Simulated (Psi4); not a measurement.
**BaO (SMILES [O][Ba]): B2PLYP/def2-TZVP (core potential, density fitting for correlation)**

What is the vertical ionisation energy of BaO at B2PLYP/def2-TZVP (core potential, density fitting for correlation)? 

Program for the calculation: Psi4 1.11.

1 further run of the same task is left out (it didn't finish).

### 1 Starting point

The species is BaO (2 atoms), meant as a singlet with charge 0. As SMILES, `[O][Ba]`. Geometry: relaxed at PBE0-D4/def2-TZVP.

Bond lengths: O1–Ba2 1.925 Å.

### 2 The energy at B2PLYP/def2-TZVP (core potential, density fitting for correlation)

run.py reads:

```python
import psi4

psi4.set_memory('1600 MB')
psi4.set_num_threads(1)
psi4.set_output_file('psi4.out', False)

geom = psi4.geometry("""
0 1
O      0.000000     0.000000     0.087670
Ba     0.000000     0.000000     2.013040
symmetry c1
no_reorient
no_com
""")

psi4.set_options({
    'basis': 'def2-TZVP',
    'reference': 'rks',
    'puream': True,
    'e_convergence': 1e-09,
    'd_convergence': 1e-08,
    'scf_type': 'pk',
    'dft_radial_points': 99,
    'dft_spherical_points': 590,
    'num_frozen_docc': 1,
})

e = psi4.energy('b2plyp')
print('E =', round(e, 9))
for k, v in sorted(psi4.core.scalar_variables().items()):
    print(f'{k:45s} {v:18.10f}')
```

Run with:

```console
$ python run.py
```

psi4.out, cut to the lines that bear on the results:

```text
[...]
    !!!  WARNING: ECP capability is in beta. Please check occupations closely.  !!!
[...]
  Running in c1 symmetry.
[...]
  Nuclear repulsion =   21.987554004477058
[...]
  Multiplicity = 1
[...]
  Nalpha       = 9
  Nbeta        = 9
[...]
    Number of basis functions: 71
[...]
   @RKS iter   1:   -99.96242774249183   -2.65060e-02   1.51850e-02 DIIS/ADIIS
[...]
   @RKS iter  13:  -100.47306655231799   -2.62901e-12   2.60151e-09 DIIS
[...]
    Orbital Energies [Eh]
    ---------------------
    Doubly Occupied:
       1A    -19.560212     2A     -1.347331     3A     -0.941172
       4A     -0.709473     5A     -0.709473     6A     -0.627413
       7A     -0.244814     8A     -0.244814     9A     -0.211613
[...]
  @RKS Final Energy:  -100.47306655231799
   => Energetics <=
    Nuclear Repulsion Energy =             21.9875540044770581
    One-Electron Energy =                -191.4496690914744477
    Two-Electron Energy =                  74.9723321377642264
    DFT Exchange-Correlation Energy =      -5.9832836030848346
    Empirical Dispersion Energy =           0.0000000000000000
    VV10 Nonlocal Energy =                  0.0000000000000000
    Total Energy =                       -100.4730665523179880
[...]
 Multipole Moments:
 ------------------------------------------------------------------------------------
     Multipole            Electronic (a.u.)      Nuclear  (a.u.)        Total (a.u.)
 ------------------------------------------------------------------------------------
 L = 1.  Multiply by 2.5417464519 to convert [e a0] to [Debye]
 Dipole X            :          0.0000000            0.0000000            0.0000000
 Dipole Y            :         -0.0000000            0.0000000           -0.0000000
 Dipole Z            :        -36.0997156           39.3663211            3.2666055
 Magnitude           :                                                    3.2666055
[...]
```

On the terminal:

```text
E = -100.621504238
B2PLYP DOUBLE-HYBRID CORRECTION ENERGY             -0.1484376852
B2PLYP TOTAL ENERGY                              -100.6215042375
CURRENT ENERGY                                   -100.6215042375
CURRENT REFERENCE ENERGY                         -100.4730665523
DD SOLVATION ENERGY                                 0.0000000000
DFT FUNCTIONAL TOTAL ENERGY                      -100.4730665523
DFT TOTAL ENERGY                                 -100.6215042375
DFT VV10 ENERGY                                     0.0000000000
DFT XC ENERGY                                      -5.9832836031
DOUBLE-HYBRID CORRECTION ENERGY                    -0.1484376852
GRID ELECTRONS ALPHA                                9.0000000933
GRID ELECTRONS BETA                                 9.0000000933
GRID ELECTRONS TOTAL                               18.0000001866
NUCLEAR REPULSION ENERGY                           21.9875540045
ONE-ELECTRON ENERGY                              -191.4496690915
PCM POLARIZATION ENERGY                             0.0000000000
PE ENERGY                                           0.0000000000
SCF ITERATION ENERGY                             -100.4730665523
SCF ITERATIONS                                     13.0000000000
SCF TOTAL ENERGY                                 -100.4730665523
TWO-ELECTRON ENERGY                                74.9723321378
XC GRID RADIAL POINTS                              99.0000000000
XC GRID SPHERICAL POINTS                          590.0000000000
XC GRID TOTAL POINTS                           111889.0000000000
```

Run time: 7.2 s. Hardware: 1 thread of AMD EPYC 7R43 (Zen 3), shared host; peak memory 0.45 GiB.

### 3 The doublet cation

job.json reads:

```json
{
 "schema_name": "qcschema_input",
 "schema_version": 1,
 "molecule": {
  "schema_name": "qcschema_molecule",
  "schema_version": 2,
  "symbols": ["O", "Ba"],
  "geometry": [0.0, 0.0, 0.16567229, 0.0, 0.0, 3.80409428],
  "molecular_charge": 1,
  "molecular_multiplicity": 2,
  "fix_symmetry": "c1",
  "fix_com": true,
  "fix_orientation": true
 },
 "driver": "energy",
 "model": {
  "method": "b2plyp",
  "basis": "def2-TZVP"
 },
 "keywords": {
  "reference": "uks",
  "puream": true,
  "e_convergence": 1e-09,
  "d_convergence": 1e-08,
  "scf_type": "pk",
  "dft_radial_points": 99,
  "dft_spherical_points": 590,
  "num_frozen_docc": 1,
  "maxiter": 100
 }
}
```

Run with:

```console
$ psi4 --qcschema job.json -n 1 --memory 1600MB
```

stdout, cut to the lines that bear on the results:

```text
[...]
    !!!  WARNING: ECP capability is in beta. Please check occupations closely.  !!!
[...]
  Running in c1 symmetry.
[...]
  Nuclear repulsion =   21.987554005520945
[...]
  Multiplicity = 2
[...]
  Nalpha       = 9
  Nbeta        = 8
[...]
    Number of basis functions: 71
[...]
   @UKS iter   1:  -100.03107686274487   -9.52039e-02   9.62069e-03 ADIIS/DIIS
[...]
   @UKS iter  12:  -100.25368817921682   -8.02913e-12   6.07420e-09 DIIS
[...]
   @S^2 Observed:                7.570598638E-01
[...]
    Orbital Energies [Eh]
    ---------------------
    Alpha Occupied:
       1A    -19.918754     2A     -1.634927     3A     -1.298926
       4A     -0.979355     5A     -0.979355     6A     -0.949350
       7A     -0.601801     8A     -0.582838     9A     -0.582838
    Alpha Virtual:
      10A     -0.193420    11A     -0.147625    12A     -0.147625
      13A     -0.132137    14A     -0.132137    15A     -0.119382
      16A     -0.089665    17A     -0.089665    18A     -0.062592
      19A     -0.048748    20A     -0.032493    21A     -0.032493
      22A     -0.010281    23A     -0.008323    24A     -0.008322
      25A     -0.006182    26A     -0.006182    27A      0.022809
[...]
  @UKS Final Energy:  -100.25368817921682
   => Energetics <=
    Nuclear Repulsion Energy =             21.9875540055209449
    One-Electron Energy =                -186.1028196926831981
    Two-Electron Energy =                  69.7096863954358810
    DFT Exchange-Correlation Energy =      -5.8481088874904446
    Empirical Dispersion Energy =           0.0000000000000000
    VV10 Nonlocal Energy =                  0.0000000000000000
    Total Energy =                       -100.2536881792168231
[...]
 Multipole Moments:
 ------------------------------------------------------------------------------------
     Multipole            Electronic (a.u.)      Nuclear  (a.u.)        Total (a.u.)
 ------------------------------------------------------------------------------------
 L = 1.  Multiply by 2.5417464519 to convert [e a0] to [Debye]
 Dipole X            :          0.0000004            0.0000000            0.0000004
 Dipole Y            :         -0.0000002            0.0000000           -0.0000002
 Dipole Z            :        -33.9077650           39.3663211            5.4585561
 Magnitude           :                                                    5.4585561
[...]
```

The result, in JSON:

```text
{
 "driver": "energy",
 "model": {
  "method": "b2plyp",
  "basis": "def2-TZVP"
 },
 "success": true,
 "return_result": -100.36949901002777,
 "properties": {
  "calcinfo_nbasis": 71,
  "calcinfo_nmo": 71,
  "calcinfo_nalpha": 9,
  "calcinfo_nbeta": 8,
  "calcinfo_natom": 2,
  "nuclear_repulsion_energy": 21.987554005520945,
  "return_energy": -100.36949901002777,
  "scf_one_electron_energy": -186.1028196926832,
  "scf_two_electron_energy": 69.70968639543588,
  "scf_xc_energy": -5.8481088874904446,
  "scf_dipole_moment": [4.026852316694143e-07, -2.4010568509648946e-07, 5.458556092255158],
  "scf_total_energy": -100.25368817921682,
  "scf_iterations": 12
 }
}
```

It took 10 s on 1 thread of AMD EPYC 7R43 (Zen 3), shared host; peak memory 0.46 GiB.

### 4 Outcome

At B2PLYP/def2-TZVP (core potential, density fitting for correlation), 1 core orbital frozen:

| quantity | value |
| --- | --- |
| singlet BaO: total energy | -100.62150 Eh |
| singlet BaO: HOMO energy (SCF part's orbitals) | -5.76 eV |
| singlet BaO: LUMO energy (SCF part's orbitals) | -0.78 eV |
| singlet BaO: HOMO–LUMO gap (SCF part's orbitals) | 4.98 eV |
| doublet cation: total energy | -100.36950 Eh |
| doublet cation: HOMO energy (SCF part's orbitals) (highest over α and β) | -15.03 eV |
| doublet cation: LUMO energy (SCF part's orbitals) (lowest over α and β) | -6.61 eV |
| doublet cation: ⟨S²⟩ | 0.757 |
| vertical ionisation energy (to the doublet cation) | 6.857 eV |

In words: Removing an electron at fixed nuclei costs 6.86 eV (158 kcal/mol). The negative HOMO energy of the first species, 5.76 eV, lies 1.10 eV below that difference.
